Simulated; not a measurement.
# RaSe (WC type): response to moved atoms and strain

Aim: move atoms of RaSe (WC type) or strain its cell, and read the forces, the stress and the rise in energy. This structure was made by substitution into a known type, so it needn't be the compound's stable form.

Computed with an electronic-structure code (DFT r²SCAN, scalar-relativistic, plane waves, PAW, unless a step's input says otherwise).

## (1) The structure to begin with

Symmetry: P-6m2, No. 187, hexagonal system. The conventional cell has a = 4.644 Å, b = 4.644 Å, c = 4.245 Å, α = 90.00°, β = 90.00°, γ = 120.00°. Ra (site symmetry -6m2) is surrounded by 6 Se at 3.42 Å. Se (site symmetry -6m2) has 6 Ra at 3.42 Å as nearest neighbours.

Coordinates:

```xyz
2
Lattice="4.6444 0.0000 0.0000 -2.3222 4.0222 0.0000 0.0000 0.0000 4.2450" Properties=species:S:1:pos:R:3 pbc="T T T"
Ra    0.0000    0.0000    0.0000
Se    2.3222    1.3407    2.1225
```

An earlier run at r²SCAN left this cell at 39.650 Å³/atom and 0.00 GPa (6×6×6 mesh).

The changes: atom 2 (Se) moved 0.05 Å along y; strain e5 = +0.03, atoms carried along; all atoms moved at random (σ = 0.06 Å), cell strained at random (1 %).

## (2) Atom 2 (Se) moved 0.05 Å along y

input.yaml reads:

```yaml
crystal:
  lattice:
    - [4.6444378732, 0.0, 0.0]
    - [-2.3222189366, 4.0222011845, 0.0]
    - [0.0, 0.0, 4.2449920822]
  atoms:
    - { symbol: Ra, position: [0.0, 0.0, 0.0] }
    - { symbol: Se, position: [0.6728821688, 0.3457643376, 0.5] }
basis:
  ecutwfc: 600
  ecutrho_ratio: 5
kpoints:
  mp_grid: { grid: [6, 6, 6] }
hamiltonian:
  xc: r2scan
scf:
  occupations: { method: gaussian, width: 0.05 }
output:
  forces: true
  stress: true
  eigenvalues: true
```

The program printed, shortened:

```text
Warning: RAYON_NUM_THREADS=2 ignored (pool sized by the plan → 2); use --threads N
[...]
Pseudopotentials: kind: paw
Pseudopotential: Ra, paw, valence charge 20, recommended cutoff 540 eV (normal), Ra.paw
Pseudopotential: Se, paw, valence charge 16, recommended cutoff 500 eV (meta_gga), Se.paw
Functional definition: r2SCAN
[...]
Crystal: 2 atoms, lattice volume = 79.300 Å³
Basis set: ecut = 600 eV, 2657 PW (Γ), exchange–correlation on 180×180×160 points (64 copies of the dense FFT grid, shifted against one another)
Bands: 22, of which v1, the nominal top of the filled ones, is band 18 counted from 1 (17 counted from 0)
Symmetry: 4 space group operations
Space group: Amm2 (ITA 38), of the structure as read, at distance tolerance 4.3e-5 Å
k-points: 52 of 216 (time reversal used)
[...]
SCF iter   1: F=—  HF=-20851.558739 eV  |F-HF|=—  |Δ(HF+E_count)|=         —  Δρ=5.83e-2  dr2=5.06e0  dr2_τ=1.59e-2  ethr=3.10e-3  ⟨swp⟩=9.0  Hψ=6895  notcnv=0
[...]
SCF iter   8: F=-20849.786303 eV  HF=-20849.786303 eV  |F-HF|=1.05e-8  |Δ(HF+E_count)|=   3.95e-7  Δρ=5.96e-6  dr2=3.31e-8  dr2_τ=9.24e-10  ethr=2.78e-10  ⟨swp⟩=8.7  Hψ=6787  notcnv=0
[...]
SCF converged after 8 iterations
Free energy (F): -20849.786303 eV
[...]
E sigma→0 (E₀):  -20849.786303 eV
Fermi energy:    8.658893 eV
[...]
--- Forces (eV/Å), atoms counted from 1 ---
  atom   1  Ra    -0.00000000     0.11494750    -0.00000000
  atom   2  Se     0.00000000    -0.11493192     0.00000000
[...]
--- Stress (GPa, compression-positive) ---
       -0.188231       0.000000       0.000000
        0.000000       0.220247       0.000000
        0.000000       0.000000       0.030245
  P = ⅓ Tr σ = 0.0208 GPa (0.208 kbar)
--- Band table (eV; the first three rows and the last of 52) ---
  k-point 0: bands = ["-56.5231", "-56.5227", "-56.5095", "-56.5069", "-56.5031", "-38.7018", "-38.7016", "-38.7003", "-38.7002", "-38.6990", "-22.0256", "-3.8411", "-3.2815", "-3.2749", "-3.1476", "6.8666", "6.8982", "7.5813", "9.7365", "10.3854", "13.3812", "13.5807"]
[...]
```

It took 33 s on 2 threads of an Arm CPU, shared host; peak memory 0.87 GiB.

In short: volume 39.650 Å³/atom, pressure 0.02 GPa, mesh gap 2.16 eV.

Forces on the atoms, as numbers:

```
atom  x (eV/Å)  y (eV/Å)  z (eV/Å)
 Ra1     0.000     0.115     0.000
 Se2     0.000    -0.115     0.000
```

## (3) Strain e5 = +0.03, atoms carried along

input.yaml reads:

```yaml
crystal:
  lattice:
    - [4.6444378732, 0.0, 0.0696665681]
    - [-2.3222189366, 4.0222011845, -0.034833284]
    - [0.0636748812, 0.0, 4.2449920822]
  atoms:
    - { symbol: Ra, position: [0.0, 0.0, 0.0] }
    - { symbol: Se, position: [0.6666666667, 0.3333333333, 0.5] }
basis:
  ecutwfc: 600
  ecutrho_ratio: 5
kpoints:
  mp_grid: { grid: [6, 6, 6] }
hamiltonian:
  xc: r2scan
scf:
  occupations: { method: gaussian, width: 0.05 }
output:
  forces: true
  stress: true
  eigenvalues: true
```

The program printed, shortened:

```text
Warning: RAYON_NUM_THREADS=2 ignored (pool sized by the plan → 2); use --threads N
[...]
[... 4 set-up lines as earlier in the session ...]
[...]
Crystal: 2 atoms, lattice volume = 79.282 Å³
Basis set: ecut = 600 eV, 2661 PW (Γ), exchange–correlation on 180×180×160 points (64 copies of the dense FFT grid, shifted against one another)
Bands: 22, of which v1, the nominal top of the filled ones, is band 18 counted from 1 (17 counted from 0)
Symmetry: 2 space group operations
Space group: C2 (ITA 5), of the structure as read, at distance tolerance 4.3e-5 Å
k-points: 68 of 216 (time reversal used)
[...]
SCF iter   1: F=—  HF=-20851.558044 eV  |F-HF|=—  |Δ(HF+E_count)|=         —  Δρ=5.83e-2  dr2=5.06e0  dr2_τ=1.59e-2  ethr=3.10e-3  ⟨swp⟩=9.2  Hψ=9143  notcnv=0
[...]
SCF iter   8: F=-20849.785935 eV  HF=-20849.785935 eV  |F-HF|=1.08e-8  |Δ(HF+E_count)|=   4.02e-7  Δρ=5.94e-6  dr2=3.32e-8  dr2_τ=9.16e-10  ethr=2.78e-10  ⟨swp⟩=8.8  Hψ=8995  notcnv=0
[...]
SCF converged after 8 iterations
Free energy (F): -20849.785935 eV
[...]
E sigma→0 (E₀):  -20849.785935 eV
Fermi energy:    8.661439 eV
[...]
--- Forces (eV/Å), atoms counted from 1 ---
  atom   1  Ra    -0.00000000    -0.00945023    -0.00000000
  atom   2  Se     0.00000000     0.00945062     0.00000000
[...]
--- Stress (GPa, compression-positive) ---
        0.050097       0.000000      -0.432779
        0.000000       0.027116      -0.000000
       -0.432779      -0.000000       0.043085
  P = ⅓ Tr σ = 0.0401 GPa (0.401 kbar)
--- Band table (eV; the first three rows and the last of 68) ---
  k-point 0: bands = ["-56.5184", "-56.5184", "-56.5055", "-56.5003", "-56.5001", "-38.7007", "-38.7006", "-38.6981", "-38.6980", "-38.6973", "-22.0214", "-3.8364", "-3.2773", "-3.2757", "-3.1437", "6.8810", "6.8829", "7.5822", "9.7407", "10.3894", "13.4788", "13.4866"]
[...]
```

Run time: 43 s. Hardware: 2 threads of an Arm CPU, shared host; peak memory 0.89 GiB.

In short: volume 39.641 Å³/atom, pressure 0.04 GPa, gap on the mesh 2.16 eV.

## (4) All atoms moved at random (σ = 0.06 Å), cell strained at random (1 %)

input.yaml reads:

```yaml
crystal:
  lattice:
    - [4.6722296407, 0.0201217149, -0.0591663264]
    - [-2.3186889041, 3.9956611109, 0.0351536973]
    - [-0.0540777149, 0.0058790875, 4.286376936]
  atoms:
    - { symbol: Ra, position: [0.0073963956, 0.0137050298, 0.0076747839] }
    - { symbol: Se, position: [0.6592702711, 0.3196283036, 0.4923252161] }
basis:
  ecutwfc: 600
  ecutrho_ratio: 5
kpoints:
  mp_grid: { grid: [6, 6, 6] }
hamiltonian:
  xc: r2scan
scf:
  occupations: { method: gaussian, width: 0.05 }
output:
  forces: true
  stress: true
  eigenvalues: true
```

The program printed, shortened:

```text
Warning: RAYON_NUM_THREADS=2 ignored (pool sized by the plan → 2); use --threads N
[...]
[... 4 set-up lines as earlier in the session ...]
[...]
Crystal: 2 atoms, lattice volume = 80.208 Å³
Basis set: ecut = 600 eV, 2707 PW (Γ), exchange–correlation on 180×180×160 points (64 copies of the dense FFT grid, shifted against one another)
Bands: 22, of which v1, the nominal top of the filled ones, is band 18 counted from 1 (17 counted from 0)
Symmetry: 1 space group operations
Space group: P1 (ITA 1), of the structure as read, at distance tolerance 4.3e-5 Å
k-points: 112 of 216 (time reversal used)
[...]
SCF iter   1: F=—  HF=-20851.550288 eV  |F-HF|=—  |Δ(HF+E_count)|=         —  Δρ=5.80e-2  dr2=5.11e0  dr2_τ=1.62e-2  ethr=3.10e-3  ⟨swp⟩=9.4  Hψ=15187  notcnv=0
[...]
SCF iter   8: F=-20849.769761 eV  HF=-20849.769761 eV  |F-HF|=1.17e-8  |Δ(HF+E_count)|=   4.13e-7  Δρ=5.83e-6  dr2=3.29e-8  dr2_τ=9.08e-10  ethr=2.78e-10  ⟨swp⟩=9.0  Hψ=14795  notcnv=0
[...]
SCF converged after 8 iterations
Free energy (F): -20849.769761 eV
[...]
E sigma→0 (E₀):  -20849.769761 eV
Fermi energy:    8.481561 eV
[...]
--- Forces (eV/Å), atoms counted from 1 ---
  atom   1  Ra    -0.01428238    -0.20046367    -0.12024786
  atom   2  Se     0.01428642     0.20044177     0.12025673
[...]
--- Stress (GPa, compression-positive) ---
        0.170363      -0.072477       0.438236
       -0.072477      -0.379601       0.073510
        0.438236       0.073510      -0.687698
  P = ⅓ Tr σ = -0.2990 GPa (-2.990 kbar)
--- Band table (eV; the first three rows and the last of 112) ---
  k-point 0: bands = ["-56.6899", "-56.6891", "-56.6739", "-56.6726", "-56.6652", "-38.8300", "-38.8297", "-38.8274", "-38.8259", "-38.8256", "-22.1847", "-3.9612", "-3.4356", "-3.4302", "-3.3049", "6.7711", "6.8128", "7.4005", "9.5627", "10.2959", "13.0424", "13.5737"]
[...]
```

Wall time 72 s (2 threads of an Arm CPU, shared host); peak memory 0.94 GiB.

Result: volume 40.104 Å³/atom, pressure -0.30 GPa, mesh gap 2.16 eV.

Forces on the atoms, as numbers:

```
atom  x (eV/Å)  y (eV/Å)  z (eV/Å)
 Ra1    -0.014    -0.200    -0.120
 Se2     0.014     0.200     0.120
```

## (5) The distortions side by side

| change | change of free energy (meV/atom) | largest force (eV/Å) | largest change of stress (GPa) |
| --- | --- | --- | --- |
| atom 2 (Se) moved 0.05 Å along y | 1.42 | 0.115 | 0.22 |
| strain e5 = +0.03, atoms carried along | 1.60 | 0.009 | 0.43 |
| all atoms moved at random (σ = 0.06 Å), cell strained at random (1 %) | 9.69 | 0.234 | 0.69 |

Moving atom 2 by 0.05 Å meets a restoring force of 0.115 eV/Å along the move, a force constant of about 2.3 eV/Å². The strain e5 = +0.03 changes that stress component by -0.43 GPa (compression positive), a ratio of 14 GPa; that is a secant over a finite strain with the atoms carried along, not the elastic constant. Not one of these changes lowers the energy. For elements this heavy, spin–orbit coupling would shift levels and gaps; it isn't included here.
